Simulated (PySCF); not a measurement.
# C20H20NSe+: NMR shifts, electronic excitations, part 2 of 2

PySCF 2.14.0. Atoms count from 0. The steps go on from the part before.

## (5) Electronic excitations: TDA B3LYP/def2-SVP

What the job is given:

```
{"job": {"kind": "uv", "basis": "def2-SVP", "grid": 1, "kgrid": 1, "vcut": 1.5, "nstates": 3, "ntriplets": 2, "tda": true, "delta": [], "pop": false, "xc": "B3LYP"}, "charge": 1, "multiplicity": 1}
C      6.454279    -2.428536     0.052780
C      5.486473    -1.293517     0.097017
C      4.148571    -1.467174     0.024280
C      3.127939    -0.471412     0.104368
C      1.802060    -0.906979     0.005898
C      0.646670    -0.158813     0.181773
C     -0.612966    -0.692650    -0.019560
C     -1.834752    -0.035014     0.183210
C     -1.911975     1.213305     0.842206
C     -3.099903     1.852511     1.022696
N     -4.268342     1.358153     0.582254
C     -5.483646     2.113921     0.783886
C     -4.297825     0.137912    -0.057783
C     -5.513020    -0.385859    -0.520517
C     -5.558684    -1.603995    -1.154661
C     -4.390918    -2.339859    -1.336750
C     -3.190952    -1.838026    -0.897639
C     -3.096197    -0.592404    -0.254685
C      3.467851     0.904919     0.264054
C      4.708162     1.438493     0.335352
C      4.951965     2.905516     0.474686
Se     6.273449     0.401923     0.273810
H      7.149172    -2.309968    -0.779504
H      5.937546    -3.378891    -0.055086
H      7.044121    -2.452618     0.970346
H      3.797970    -2.485811    -0.090689
H      1.663644    -1.957129    -0.220120
H      0.735405     0.876274     0.475843
H     -0.637980    -1.705230    -0.390875
H     -1.024064     1.669855     1.243282
H     -3.145376     2.799198     1.539384
H     -5.938833     2.369329    -0.174914
H     -5.254811     3.035920     1.313855
H     -6.199712     1.542631     1.377109
H     -6.429955     0.161717    -0.385600
H     -6.501940    -1.987956    -1.509234
H     -4.429213    -3.299185    -1.828031
H     -2.301654    -2.423525    -1.056246
H      2.644741     1.605277     0.310714
H      4.020176     3.464489     0.441390
H      5.454727     3.115404     1.419765
H      5.603625     3.263726    -0.323433
```

Level: TDA B3LYP/def2-SVP, vertical, gas phase, core orbitals frozen in the response, virtual orbitals cut by energy.

Output:

```text
start: PBE on a coarse grid of 151899 points
cycle   1  E = -3227.7371876828  dE =  2.439e+00  |g| = 8.671e-01  |ddm| = 8.586e+00
cycle   2  E = -3226.8448267798  dE =  8.924e-01  |g| = 1.890e+00  |ddm| = 3.271e+00
cycle   3  E = -3227.8067511624  dE = -9.619e-01  |g| = 6.463e-01  |ddm| = 2.995e+00
cycle   4  E = -3227.9418016666  dE = -1.351e-01  |g| = 1.334e-01  |ddm| = 1.060e+00
cycle   5  E = -3227.9392695776  dE =  2.532e-03  |g| = 1.409e-01  |ddm| = 4.648e-01
cycle   6  E = -3227.9452965058  dE = -6.027e-03  |g| = 8.163e-02  |ddm| = 3.970e-01
cycle   7  E = -3227.9478496720  dE = -2.553e-03  |g| = 1.696e-02  |ddm| = 1.592e-01
cycle   8  E = -3227.9479300779  dE = -8.041e-05  |g| = 6.607e-03  |ddm| = 3.337e-02
final grid: 151899 points
cycle   9  E = -3229.4012718873  dE = -7.764e-03  |g| = 5.897e-02  |ddm| = 4.447e-01
cycle  10  E = -3229.4001507649  dE =  1.121e-03  |g| = 8.675e-02  |ddm| = 1.706e-01
cycle  11  E = -3229.4018690833  dE = -1.718e-03  |g| = 1.889e-02  |ddm| = 1.182e-01
cycle  12  E = -3229.4019690835  dE = -1.000e-04  |g| = 6.446e-03  |ddm| = 3.093e-02
cycle  13  E = -3229.4019809746  dE = -1.189e-05  |g| = 2.132e-03  |ddm| = 1.021e-02
cycle  14  E = -3229.4019818700  dE = -8.954e-07  |g| = 9.156e-04  |ddm| = 4.297e-03
cycle  15  E = -3229.4019790984  dE =  2.772e-06  |g| = 2.850e-04  |ddm| = 1.918e-03
cycle  16  E = -3229.4019792610  dE = -1.626e-07  |g| = 1.276e-04  |ddm| = 5.540e-04
cycle  17  E = -3229.4019774236  dE =  1.837e-06  |g| = 4.667e-05  |ddm| = 2.156e-04
converged SCF energy = -3229.4019774236

Static polarisability (au): isotropic 409.360, principal 118.004 266.376 843.700

Singlet excitations
state   eV       nm        f      main configurations
  1   2.8022    442.5   2.69656   H->L 0.92
  2   3.4571    358.6   0.03039   H-1->L 0.73, H->L+1 0.24
  3   3.6622    338.6   0.02114   H->L+2 0.79, H->L+1 0.13

Triplet excitations (Tamm-Dancoff, eV): 1.2125 2.6356
```

It took 58 s on 2 threads of Arm Neoverse V1, shared host; peak memory 1.3 GiB.

Frontier orbitals and where they lie:

| orbital | eV | atoms |
| --- | --- | --- |
| HOMO−4 | -10.44 | C15 19 %, C12 16 %, C9 15 % |
| HOMO−3 | -10.36 | C2 23 %, C18 22 %, C19 20 % |
| HOMO−2 | -10.24 | Se21 23 %, C17 13 %, C14 12 % |
| HOMO−1 | -9.67 | C13 18 %, C16 17 %, C15 9 % |
| HOMO | -8.00 | C4 18 %, C6 18 %, Se21 15 % |
| LUMO | -5.78 | C7 14 %, C5 13 %, C3 13 % |
| LUMO+1 | -4.17 | C6 14 %, C4 11 %, C16 10 % |
| LUMO+2 | -3.75 | C8 17 %, C17 17 %, C12 16 % |
| LUMO+3 | -3.44 | C18 24 %, C19 23 %, C2 20 % |

With each of the 3 states as a Gaussian band of 0.4 eV half-width at 1/e, the curve within the window shown has maxima at 442 nm (ε 110,000) L/(mol cm). Beyond the last state computed it falls off for lack of states. The curve at chosen wavelengths:

```csv
nm,ε (L/mol/cm)
313,762
323,1328
333,2162
343,3644
353,6589
363,12143
373,21343
383,34526
393,50918
403,68668
413,85334
423,98578
433,106767
443,109268
453,106413
463,99228
473,89083
483,77368
493,65281
503,53715
513,43243
523,34159
533,26545
543,20339
553,15397
563,11536
```

Leading natural transition orbitals of singlet state 1: the hole lies on C4, C6 about 15 % each; Se21 15 %; N10 6 %; the particle on C7 14 %; C3, C5 about 9 % each; C1, C9, C16 about 6 % each.

Further results of this job:

| property | computed |
| --- | --- |
| polarisability (Å³) | 60.66 |
| HOMO–LUMO gap (eV) | 2.23 |
| −ε(HOMO) (eV) | 8.00 |

The fields below are evaluated on a grid from the run's orbitals.

Frontier orbitals at B3LYP/def2-SVP, with the share of their density that lies nearest to each atom:

| orbital | energy (eV) | lies on |
| --- | --- | --- |
| HOMO | -8.00 | C4, C6 about 16 % each; Se21 14 %; N10 6 % |
| LUMO | -5.78 | C3, C5, C7 about 12 % each; Se21 9 %; C1, C19 about 7 % each |

ELF in a plane through or near 20 of the atoms.

Ten even steps from ' ' (0.00) to '@' (1.00):
```
                                                        
                                                        
                                                        
          **@@==  ..                      --            
          @@@@@@::::              **@@  %%@@**          
          ++@@##::          ....  ##@@..@@@@++          
        ..  ..++::  **--    %%@@--++++::==--==          
      ++%%**++++%%**@@::**##==@@--%%--**%%::##::        
    ..%%##::****%%==**  @@@@  ++::++--==++::--          
    ..**++::==  --%%==  ****::==++--..++++..++++        
        ::**##--**::%%--%%==--@@..@@**++##**@@@@--      
        ..##==%%--##**--++----++::++++--==**++..        
      ==++%%++**====::@@%%  @@%%  **%%....##==          
      ++++++----@@%%..@@%%  @@::**%%++##****++==        
      ..++@@@@  @@##  ++::      @@##--**++::--==        
        --@@@@  ..              ++..  ++==              
          --..                        ==--              
                                                        
                                                        
                                                        
```
The map spans 19.6 Å across and 12.9 Å up, centred on the molecule. Atoms in the plane (x, y in Å): C0 (-6.6, -2.1), C1 (-5.5, -1.1), C2 (-4.2, -1.3), C3 (-3.1, -0.3), C4 (-1.8, -0.8), C5 (-0.7, -0.1), C6 (0.6, -0.7), C7 (1.8, -0.1), C8 (1.9, 1.3), C9 (3.1, 1.9), N10 (4.3, 1.3), C11 (5.5, 2.0), C12 (4.3, -0.1), C17 (3.1, -0.8), H25 (-3.9, -2.3), H26 (-1.7, -1.9), H27 (-0.7, 1.0), H28 (0.6, -1.8), H32 (5.3, 3.1), H40 (-5.4, 3.5).

log10 of the density (e/Å³) in the same plane.

Values, 10 rows by 14 columns:
```
-4.0 -4.0 -4.0 -4.0 -4.0 -4.0 -4.0 -4.0 -4.0 -4.0 -4.0 -4.0 -4.0 -4.0
-4.0 -4.0 -3.8 -2.5 -2.9 -3.9 -4.0 -4.0 -4.0 -3.8 -3.7 -3.9 -4.0 -4.0
-4.0 -4.0 -2.5  0.0 -1.1 -2.6 -4.0 -3.3 -2.4 -1.1 -1.2 -1.5 -3.7 -4.0
-4.0 -3.1 -1.7 -0.8 -0.8 -1.2 -2.2 -1.2 -0.6  0.1 -0.3 -0.2 -2.6 -4.0
-4.0 -2.1 -0.1 -0.1  0.0 -0.4 -0.4 -1.1  1.2 -0.2  0.3 -0.7 -2.5 -4.0
-4.0 -2.5 -0.8  0.0 -0.1  0.2  0.3  0.4  0.5  0.2  0.2 -0.2 -2.1 -4.0
-4.0 -1.9  0.0  0.0  0.3 -0.6 -0.4  0.1 -1.1  0.0 -0.7 -0.6 -2.6 -4.0
-4.0 -2.4 -0.6 -0.7 -1.1 -2.1 -2.1 -2.1 -1.0 -0.7 -0.5 -1.3 -2.6 -4.0
-4.0 -4.0 -2.5 -2.5 -3.4 -4.0 -4.0 -4.0 -3.0 -2.2 -1.7 -3.1 -4.0 -4.0
-4.0 -4.0 -4.0 -4.0 -4.0 -4.0 -4.0 -4.0 -4.0 -3.9 -3.6 -4.0 -4.0 -4.0
```
The map spans 19.6 Å across and 12.9 Å up, centred on the molecule. Atoms in the plane (x, y in Å): C0 (-6.6, -2.1), C1 (-5.5, -1.1), C2 (-4.2, -1.3), C3 (-3.1, -0.3), C4 (-1.8, -0.8), C5 (-0.7, -0.1), C6 (0.6, -0.7), C7 (1.8, -0.1), C8 (1.9, 1.3), C9 (3.1, 1.9), N10 (4.3, 1.3), C11 (5.5, 2.0), C12 (4.3, -0.1), C17 (3.1, -0.8), H25 (-3.9, -2.3), H26 (-1.7, -1.9), H27 (-0.7, 1.0), H28 (0.6, -1.8), H32 (5.3, 3.1), H40 (-5.4, 3.5).

On the surface of density 0.002 e/bohr³ the electrostatic potential runs from 2.23 V near Se21 to 3.97 V near H30.

## (6) Outcome

What follows sums up all 2 parts.

```
                                                             quantity                                                                                                          value
                                13C shifts against TMS (KT3/pcSseg-1)  157.0, 156.4, 138.5, 138.4, 131.7, 131.3, 129.6, 128.5, 125.6, 123.6, 123.3, 118.5, 118.4, 117.7 ppm and more
1H shifts against TMS (KT3/pcSseg-1, means over atoms taken as alike)                         8.30, 8.06, 7.97, 7.89, 7.57, 7.48, 7.34, 7.14, 7.01, 6.99, 6.31, 4.02, 2.80, 2.79 ppm
                                15N shifts against NH3 (KT3/pcSseg-1)                                                                                                      162.7 ppm
                             77Se shifts against Me2Se (KT3/pcSseg-1)                                                                                                        493 ppm
                                      lowest singlet (B3LYP/def2-SVP)                                                                                    2.80 eV (442 nm), f = 2.697
                                                       lowest triplet                                                                                                        1.21 eV
                                                                 runs                                                                             1 failed, 0 ended on unsound input
```

What this shows: At KT3/pcSseg-1: Shielding is most anisotropic at Se21 (span 1077 ppm, paramagnetic term -1821 ppm). NICS(1)zz of -26 ppm above the planar ring from C12 marks a diatropic (aromatic) ring current. The lowest singlet, at 2.80 eV, is HOMO→LUMO 0.92 and is bright. State 1 absorbs in the visible (442 nm). The lowest triplet lies 1.59 eV below the lowest singlet. At B3LYP/def2-SVP, counted by nearest atom on the grid, the HOMO lies on C4, C6 about 16 % each; Se21 14 %, the LUMO on C3, C5, C7 about 12 % each; Se21 9 %.
